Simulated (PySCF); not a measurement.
# One shape, several levels: C5H8OS (dihydro-2H-thiopyran-3(4H)-one)

We compute a comparison of 4 runs (CAM-B3LYP/6-31G*, M06-2X/6-31G*, wB97M-V/6-31G*, wB97X/6-31G*) of C5H8OS (dihydro-2H-thiopyran-3(4H)-one). 

The calculation is run with PySCF 2.14.0.

### Step 1. Starting point

C5H8OS has 15 atoms, charge 0, and is taken as a singlet. SMILES: `O=C1CCCSC1`. The C3–H8 distance was set to 1.639 Å, away from the relaxed value. At this shape a bond of the SMILES string is far longer than usual.

Bond lengths: O1–C2 1.203 Å, C2–C3 1.513 Å, C3–C4 1.534 Å, C4–C5 1.519 Å, C5–S6 1.820 Å, C2–C7 1.508 Å, S6–C7 1.827 Å, C3–H9 1.091 Å, C4–H10 1.092 Å, C4–H11 1.093 Å, C5–H12 1.092 Å, C5–H13 1.089 Å, C7–H14 1.090 Å, C7–H15 1.088 Å. Some angles: O1–C2–C3 123.3°, O1–C2–C7 122.6°, C3–C2–C7 114.0°, C2–C3–C4 110.5°, C3–C4–C5 111.6°, C4–C5–S6 110.9°, C5–S6–C7 97.0°, C2–C7–S6 107.4°, C2–C3–H9 108.8°, C4–C3–H9 109.8°. A long bond or contact: C3–H8 1.639 Å.

### Step 2. A single-point energy at CAM-B3LYP/6-31G(d) (spherical functions) (run 1)

input.py reads:

```python
from pyscf import gto, dft

mol = gto.M(
    atom='''
O       -2.014324       0.801720      -1.852235
C       -1.095064       0.594420      -1.104255
C       -0.468594      -0.770170      -0.916295
C       -0.736634      -1.293440       0.500765
C       -0.150844      -0.371950       1.556185
S       -0.942504       1.266370       1.501105
C       -0.503354       1.668250      -0.225855
H        1.147850      -0.658030      -1.161650
H       -0.892604      -1.456260      -1.650655
H       -1.814464      -1.378600       0.654305
H       -0.299284      -2.289720       0.606065
H        0.923446      -0.235090       1.419435
H       -0.338114      -0.752670       2.559135
H        0.583756       1.711770      -0.298275
H       -0.942674       2.640090      -0.442785
''',
    max_memory=1860,
    spin=0,
    verbose=3,
    basis='6-31g*',
)

mf = dft.RKS(mol)
mf.xc = 'cam-b3lyp'
mf.grids.level = 5
mf.conv_tol = 1e-10
mf.kernel()
if not mf.converged:
    mf = mf.newton().run(mf.mo_coeff, mf.mo_occ)

etot = mf.e_tot
print('E(%s) = %.9f' % ('CAM-B3LYP', etot))
```

Launch:

```console
$ OMP_NUM_THREADS=1 python input.py
```

Output:

```text
converged SCF energy = -668.529170542358
E(CAM-B3LYP) = -668.529170542
```

Run time: 3.1 min. Hardware: 1 thread of Intel Xeon at 2.50GHz (Skylake/Cascade Lake), shared host; peak memory 0.68 GiB.

### Step 3. A single-point energy at M06-2X/6-31G(d) (spherical functions) (run 2)

job.py reads:

```python
from pyscf import gto, dft

molecule = gto.M(
    atom='''
O     -2.014324     0.801720    -1.852235
C     -1.095064     0.594420    -1.104255
C     -0.468594    -0.770170    -0.916295
C     -0.736634    -1.293440     0.500765
C     -0.150844    -0.371950     1.556185
S     -0.942504     1.266370     1.501105
C     -0.503354     1.668250    -0.225855
H      1.147850    -0.658030    -1.161650
H     -0.892604    -1.456260    -1.650655
H     -1.814464    -1.378600     0.654305
H     -0.299284    -2.289720     0.606065
H      0.923446    -0.235090     1.419435
H     -0.338114    -0.752670     2.559135
H      0.583756     1.711770    -0.298275
H     -0.942674     2.640090    -0.442785
''',
    spin=0,
    charge=0,
    verbose=4,
    basis='6-31g*',
    max_memory=1860,
)

ks = dft.RKS(molecule)
ks.xc = 'm06-2x'
ks.grids.level = 5
ks.conv_tol = 1e-10
ks.kernel()
if not ks.converged:
    ks = ks.newton().run(ks.mo_coeff, ks.mo_occ)

etot = ks.e_tot
print('Final energy', etot)
```

Launch:

```console
$ OMP_NUM_THREADS=1 python job.py
```

Output:

```text
PySCF version 2.14.0

[... 88 lines left out ...]
converged SCF energy = -668.520833885045
Final energy -668.5208338850446
```

It took 2.5 min on 1 thread of Intel Xeon at 2.50GHz (Skylake/Cascade Lake), shared host; peak memory 0.74 GiB.

Run 3 isn't shown in full; the table further down has it.

### Step 4. The energy at wB97X/6-31G(d) (spherical functions) (run 4)

geometry.xyz reads:

```xyz
15

O     -2.014324     0.801720    -1.852235
C     -1.095064     0.594420    -1.104255
C     -0.468594    -0.770170    -0.916295
C     -0.736634    -1.293440     0.500765
C     -0.150844    -0.371950     1.556185
S     -0.942504     1.266370     1.501105
C     -0.503354     1.668250    -0.225855
H      1.147850    -0.658030    -1.161650
H     -0.892604    -1.456260    -1.650655
H     -1.814464    -1.378600     0.654305
H     -0.299284    -2.289720     0.606065
H      0.923446    -0.235090     1.419435
H     -0.338114    -0.752670     2.559135
H      0.583756     1.711770    -0.298275
H     -0.942674     2.640090    -0.442785
```

input.py reads:

```python
from pyscf import gto, dft

mol = gto.Mole()
mol.atom = 'geometry.xyz'
mol.basis = '6-31g*'
mol.verbose = 3
mol.max_memory = 1860
mol.charge = 0
mol.build()

mf = dft.RKS(mol)
mf.xc = 'wb97x'
mf.conv_tol = 1e-10
mf.grids.level = 5
mf.kernel()
if not mf.converged:
    mf = mf.newton().run(mf.mo_coeff, mf.mo_occ)

etot = mf.e_tot
print('E(%s) = %.9f' % ('WB97X', etot))
```

Launch:

```console
$ OMP_NUM_THREADS=1 python input.py
```

Output:

```text
converged SCF energy = -668.595925523335
E(WB97X) = -668.595925523
```

Wall time 3.3 min (1 thread of Intel Xeon at 2.50GHz (Skylake/Cascade Lake), shared host); peak memory 0.68 GiB.

### Step 5. The series

```tsv
run	level	nlc grid	energy (Eh)	dipole moment (D)	HOMO energy (eV)	LUMO energy (eV)	wall time
1	CAM-B3LYP/6-31G* (spherical functions)	–	-668.529171	3.03	-7.73	0.05	3.1 min
2	M06-2X/6-31G* (spherical functions)	–	-668.520834	3.05	-7.64	-0.19	2.5 min
3	wB97M-V/6-31G* (spherical functions)	1	-668.530256	2.98	-8.61	1.02	11 min
4	wB97X/6-31G* (spherical functions)	–	-668.595926	3.04	-8.78	1.05	3.3 min
```

### Step 6. Results

| quantity | value |
| --- | --- |
| run 4: total energy | -668.59593 Eh |
| run 4: dipole moment | 3.04 D |
| run 4: HOMO energy | -8.78 eV |
| run 4: LUMO energy | 1.05 eV |
| run 4: HOMO–LUMO gap | 9.84 eV |

What this shows: The dipole moment (its size) runs from 2.98 D (wB97M-V/6-31G*) to 3.05 D (M06-2X/6-31G*). The HOMO–LUMO gap runs from 7.45 eV (M06-2X/6-31G*) to 9.84 eV (wB97X/6-31G*). Totals of different functionals can't be ranked against each other. All runs together took 20 min, the longest 11 min.
